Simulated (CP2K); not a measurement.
# C2H3F2Si (SMILES [H]/[C]=C\[SiH](F)F) at UBLYP-D3(BJ)/DZVP-MOLOPT-SR-GTH (core potential)

What is the energy change on altering one bond length of C2H3F2Si at UBLYP-D3(BJ)/DZVP-MOLOPT-SR-GTH (core potential)? 

The results are computed with CP2K 2026.2.

## (1) The system as given

C2H3F2Si has 8 atoms, charge 0, and is taken as a doublet. As SMILES, `[H]/[C]=C\[SiH](F)F`. Geometry: relaxed at PBE0-D4/def2-TZVP. This is one conformer, not always the lowest.

Bond lengths: C1–C2 1.305 Å, C2–Si3 1.846 Å, Si3–F4 1.588 Å, Si3–F5 1.588 Å, C1–H6 1.082 Å, C2–H7 1.091 Å, Si3–H8 1.473 Å. Angles: C1–C2–Si3 118.6°, C2–Si3–F4 110.3°, C2–Si3–F5 110.3°, F4–Si3–F5 106.1°, C1–C2–H7 120.9°, Si3–C2–H7 120.5°, C2–C1–H6 137.0°, C2–Si3–H8 112.0°, F4–Si3–H8 109.0°, F5–Si3–H8 108.9°.

## (2) The energy at UBLYP-D3(BJ)/DZVP-MOLOPT-SR-GTH (core potential)

run.inp

```
&FORCE_EVAL
   METHOD QUICKSTEP
   &DFT
      BASIS_SET_FILE_NAME BASIS_MOLOPT
      POTENTIAL_FILE_NAME GTH_POTENTIALS
      CHARGE 0
      MULTIPLICITY 2
      UKS T
      &QS
         METHOD GPW
         EPS_DEFAULT 1.0E-10
      &END QS
      &MGRID
         CUTOFF 400
         REL_CUTOFF 50
         NGRIDS 4
      &END MGRID
      &POISSON
         PERIODIC NONE
         POISSON_SOLVER MULTIPOLE
      &END POISSON
      &SCF
         SCF_GUESS ATOMIC
         EPS_SCF 1.0E-05
         MAX_SCF 40
         &OT ON
            MINIMIZER DIIS
            PRECONDITIONER FULL_ALL
         &END OT
         &OUTER_SCF
            EPS_SCF 1.0E-05
            MAX_SCF 2
         &END OUTER_SCF
      &END SCF
      &XC
         &XC_FUNCTIONAL BLYP
         &END XC_FUNCTIONAL
         &VDW_POTENTIAL
            POTENTIAL_TYPE PAIR_POTENTIAL
            &PAIR_POTENTIAL
               TYPE DFTD3(BJ)
               PARAMETER_FILE_NAME dftd3.dat
               REFERENCE_FUNCTIONAL BLYP
               R_CUTOFF 15
            &END PAIR_POTENTIAL
         &END VDW_POTENTIAL
      &END XC
      &PRINT
         &MOMENTS
            PERIODIC F
            REFERENCE COM
            MAX_MOMENT 1
         &END MOMENTS
         &MO_CUBES
            NLUMO 2
            NHOMO -1
            WRITE_CUBE F
         &END MO_CUBES
         &HIRSHFELD OFF
         &END HIRSHFELD
      &END PRINT
   &END DFT
   &SUBSYS
      &CELL
         ABC [angstrom] 10.7 9.4 11.2
         PERIODIC NONE
      &END CELL
      &COORD
         SCALED T
         C    0.57436916   0.60424468   0.62184375
         C    0.58310748   0.56644681   0.51001339
         Si   0.43814486   0.52809574   0.42663839
         F    0.44098598   0.37040426   0.37588839
         F    0.42716355   0.62959574   0.31380804
         H    0.50039720   0.62134043   0.68619196
         H    0.67402336   0.55762766   0.46645982
         H    0.32597664   0.54580851   0.50148661
      &END COORD
      &KIND C
         BASIS_SET DZVP-MOLOPT-SR-GTH-q4
         POTENTIAL GTH-BLYP-q4
      &END KIND
      &KIND Si
         BASIS_SET DZVP-MOLOPT-SR-GTH-q4
         POTENTIAL GTH-BLYP-q4
      &END KIND
      &KIND F
         BASIS_SET DZVP-MOLOPT-SR-GTH-q7
         POTENTIAL GTH-BLYP-q7
      &END KIND
      &KIND H
         BASIS_SET DZVP-MOLOPT-SR-GTH-q1
         POTENTIAL GTH-BLYP-q1
      &END KIND
   &END SUBSYS
&END FORCE_EVAL
&GLOBAL
   PROJECT_NAME run
   RUN_TYPE ENERGY
   PRINT_LEVEL MEDIUM
&END GLOBAL
```

Command:

```
$ OMP_NUM_THREADS=1 cp2k.psmp -i run.inp -o run.out
```

Standard output:

```text
CP2K| version string:                                       CP2K version 2026.2
[...]
 GLOBAL| Method name                                                        CP2K
[...]
 GLOBAL| Run type                                                         ENERGY
[...]
 DFT| Spin unrestricted (spin-polarized) Kohn-Sham calculation               UKS
 DFT| Multiplicity                                                             2
[...]
 DFT| Charge                                                                   0
[...]
 FUNCTIONAL| BECKE88:
 FUNCTIONAL| LYP:
[...]
 QS| Method:                                                                 GPW
[...]
 QS| Density cutoff [a.u.]:                                                200.0
[...]
 QS| Relative density cutoff [a.u.]:                                        25.0
[...]
                             - Atoms:                                          8
[...]
                             - Spherical basis functions:                     80
[...]
 Number of electrons:                                                         15
[...]
     1 OT DIIS     0.15E+00    5.0     0.10245689       -62.6654717266 -6.27E+01
[...]
    21 OT DIIS     0.15E+00    5.0     0.00000873       -65.5277967023 -1.04E-07
  *** SCF run converged in    21 steps ***
[...]
  Overlap energy of the core charge distribution:               0.00000230605047
  Self energy of the core charge distribution:               -170.47156214813398
  Core Hamiltonian energy:                                     48.60751725550104
  Hartree energy:                                              71.40464702314162
  Exchange-correlation energy:                                -15.05614205386436
  Dispersion energy:                                           -0.01225908502846
  Total energy:                                               -65.52779670233367
[...]
                     Mulliken Population Analysis
 #  Atom  Element  Kind  Atomic population (alpha,beta) Net charge  Spin moment
       1     C        1         2.425466     1.522545     0.051989     0.902921
       2     C        1         2.058249     2.123193    -0.181442    -0.064944
       3     Si       2         1.716468     1.640378     0.643154     0.076090
       4     F        3         3.661220     3.657612    -0.318832     0.003607
       5     F        3         3.662014     3.658231    -0.320244     0.003783
       6     H        4         0.498587     0.466509     0.034903     0.032078
       7     H        4         0.494220     0.449738     0.056042     0.044483
       8     H        4         0.483776     0.481794     0.034430     0.001982
 # Total charge and spin       15.000000    14.000000     0.000000     1.000000
[...]
  Dipole moment [Debye]
    X=  0.2363117E+00 Y=  0.5327135E+00 Z=  0.1789879E+01  Total=      1.8823636
[...]
 HOMO - LUMO gap [eV] :    4.206191
 ENERGY| Total FORCE_EVAL ( QS ) energy [hartree]            -65.527796702333674
[...]
```

It took 2.1 min on 1 thread of Intel Xeon at 2.70GHz, shared host; peak memory 1.2 GiB.

## (3) The distorted shape, same level

mol.inp

```
&GLOBAL
 PROJECT_NAME mol
 RUN_TYPE ENERGY
 PRINT_LEVEL MEDIUM
&END GLOBAL
&FORCE_EVAL
 METHOD QS
 &DFT
  BASIS_SET_FILE_NAME BASIS_MOLOPT
  POTENTIAL_FILE_NAME GTH_POTENTIALS
  MULTIPLICITY 2
  UNRESTRICTED_KOHN_SHAM T
  # Quickstep
  &QS
   METHOD GPW
   EPS_DEFAULT 1.0E-10
  &END QS
  &MGRID
   CUTOFF 400
   REL_CUTOFF 50
   NGRIDS 4
  &END MGRID
  &POISSON
   PERIODIC NONE
   POISSON_SOLVER MULTIPOLE
  &END POISSON
  &SCF
   SCF_GUESS ATOMIC
   EPS_SCF 1.0E-05
   MAX_SCF 40
   &OT
    MINIMIZER DIIS
    PRECONDITIONER FULL_ALL
   &END OT
   &OUTER_SCF
    EPS_SCF 1.0E-05
    MAX_SCF 2
   &END OUTER_SCF
  &END SCF
  &XC
   &XC_FUNCTIONAL BLYP
   &END XC_FUNCTIONAL
   &VDW_POTENTIAL
    POTENTIAL_TYPE PAIR_POTENTIAL
    &PAIR_POTENTIAL
     TYPE DFTD3(BJ)
     PARAMETER_FILE_NAME dftd3.dat
     REFERENCE_FUNCTIONAL BLYP
     R_CUTOFF 15
    &END PAIR_POTENTIAL
   &END VDW_POTENTIAL
  &END XC
  &PRINT
   &MOMENTS
    PERIODIC F
    REFERENCE COM
    MAX_MOMENT 1
   &END MOMENTS
   &MO_CUBES
    NLUMO 2
    NHOMO -1
    WRITE_CUBE F
   &END MO_CUBES
   &HIRSHFELD OFF
   &END HIRSHFELD
  &END PRINT
 &END DFT
 &SUBSYS
  &CELL
   ABC 10.7 10.2 11.2
   PERIODIC NONE
  &END CELL
  &COORD
   SCALED T
   C    0.57436916   0.63240176   0.62184375
   C    0.58310748   0.59756843   0.51001339
   Si   0.43814486   0.56222529   0.42663839
   F    0.44240664   0.34423549   0.35051179
   F    0.42716355   0.65576451   0.31380804
   H    0.50039720   0.64815667   0.68619196
   H    0.67402336   0.58944098   0.46645982
   H    0.32597664   0.57854882   0.50148661
  &END COORD
  &KIND C
   BASIS_SET DZVP-MOLOPT-SR-GTH-q4
   POTENTIAL GTH-BLYP-q4
  &END KIND
  &KIND Si
   BASIS_SET DZVP-MOLOPT-SR-GTH-q4
   POTENTIAL GTH-BLYP-q4
  &END KIND
  &KIND F
   BASIS_SET DZVP-MOLOPT-SR-GTH-q7
   POTENTIAL GTH-BLYP-q7
  &END KIND
  &KIND H
   BASIS_SET DZVP-MOLOPT-SR-GTH-q1
   POTENTIAL GTH-BLYP-q1
  &END KIND
 &END SUBSYS
&END FORCE_EVAL
```

Command:

```
$ OMP_NUM_THREADS=1 cp2k.psmp -i mol.inp > mol.out 2>&1
```

Standard output, shortened:

```text
CP2K| version string:                                       CP2K version 2026.2
[...]
 GLOBAL| Method name                                                        CP2K
[...]
 GLOBAL| Run type                                                         ENERGY
[...]
 DFT| Spin unrestricted (spin-polarized) Kohn-Sham calculation               UKS
 DFT| Multiplicity                                                             2
[...]
 DFT| Charge                                                                   0
[...]
 FUNCTIONAL| BECKE88:
 FUNCTIONAL| LYP:
[...]
 QS| Method:                                                                 GPW
[...]
 QS| Density cutoff [a.u.]:                                                200.0
[...]
 QS| Relative density cutoff [a.u.]:                                        25.0
[...]
                             - Atoms:                                          8
[...]
                             - Spherical basis functions:                     80
[...]
 Number of electrons:                                                         15
[...]
     1 OT DIIS     0.15E+00    4.8     0.11807687       -62.0314244658 -6.20E+01
[...]
     9 OT DIIS     0.15E+00    5.1     0.00000780       -65.4260336376 -1.73E-07
  *** SCF run converged in     9 steps ***
[...]
  Overlap energy of the core charge distribution:               0.00000229802790
  Self energy of the core charge distribution:               -170.47156214813398
  Core Hamiltonian energy:                                     48.00303924389515
  Hartree energy:                                              71.93579300436895
  Exchange-correlation energy:                                -14.88067704381829
  Dispersion energy:                                           -0.01262899190742
  Total energy:                                               -65.42603363756770
[...]
                     Mulliken Population Analysis
 #  Atom  Element  Kind  Atomic population (alpha,beta) Net charge  Spin moment
       1     C        1         2.393461     1.519231     0.087308     0.874230
       2     C        1         2.039875     2.119452    -0.159327    -0.079577
       3     Si       2         1.681889     1.603342     0.714769     0.078548
[...]
  Dipole moment [Debye]
    X=  0.5518552E+00 Y=  0.3943097E+01 Z=  0.3591855E+01  Total=      5.3622745
[...]
 HOMO - LUMO gap [eV] :    2.532429
 ENERGY| Total FORCE_EVAL ( QS ) energy [hartree]            -65.426033637567699
[...]
```

Wall time 4.4 min (1 thread of Intel Xeon at 2.70GHz, shared host); peak memory 1.2 GiB.

## (4) Summary of results

At UBLYP-D3(BJ)/DZVP-MOLOPT-SR-GTH (core potential):

```
                                                          quantity          value
                                         first shape: total energy   -65.52780 Eh
                                        first shape: dipole moment         1.88 D
                   first shape: HOMO energy (highest over α and β)       -5.47 eV
                    first shape: LUMO energy (lowest over α and β)       -3.05 eV
                                    first shape: dispersion energy  -32.19 kJ/mol
                                                 first shape: ⟨S²⟩          0.758
                                     distorted shape: total energy   -65.42603 Eh
                                    distorted shape: dipole moment         5.36 D
               distorted shape: HOMO energy (highest over α and β)       -6.35 eV
                distorted shape: LUMO energy (lowest over α and β)       -4.22 eV
                                distorted shape: dispersion energy  -33.16 kJ/mol
                                             distorted shape: ⟨S²⟩          0.759
energy change with the Si3–F4 bond stretched from 1.588 to 2.382 Å       2.769 eV
```

**Reading.** With the Si3–F4 bond stretched from 1.588 to 2.382 Å the energy rises by 2.77 eV (267 kJ/mol). The first shape isn't relaxed at this level, so the change isn't measured from a minimum.
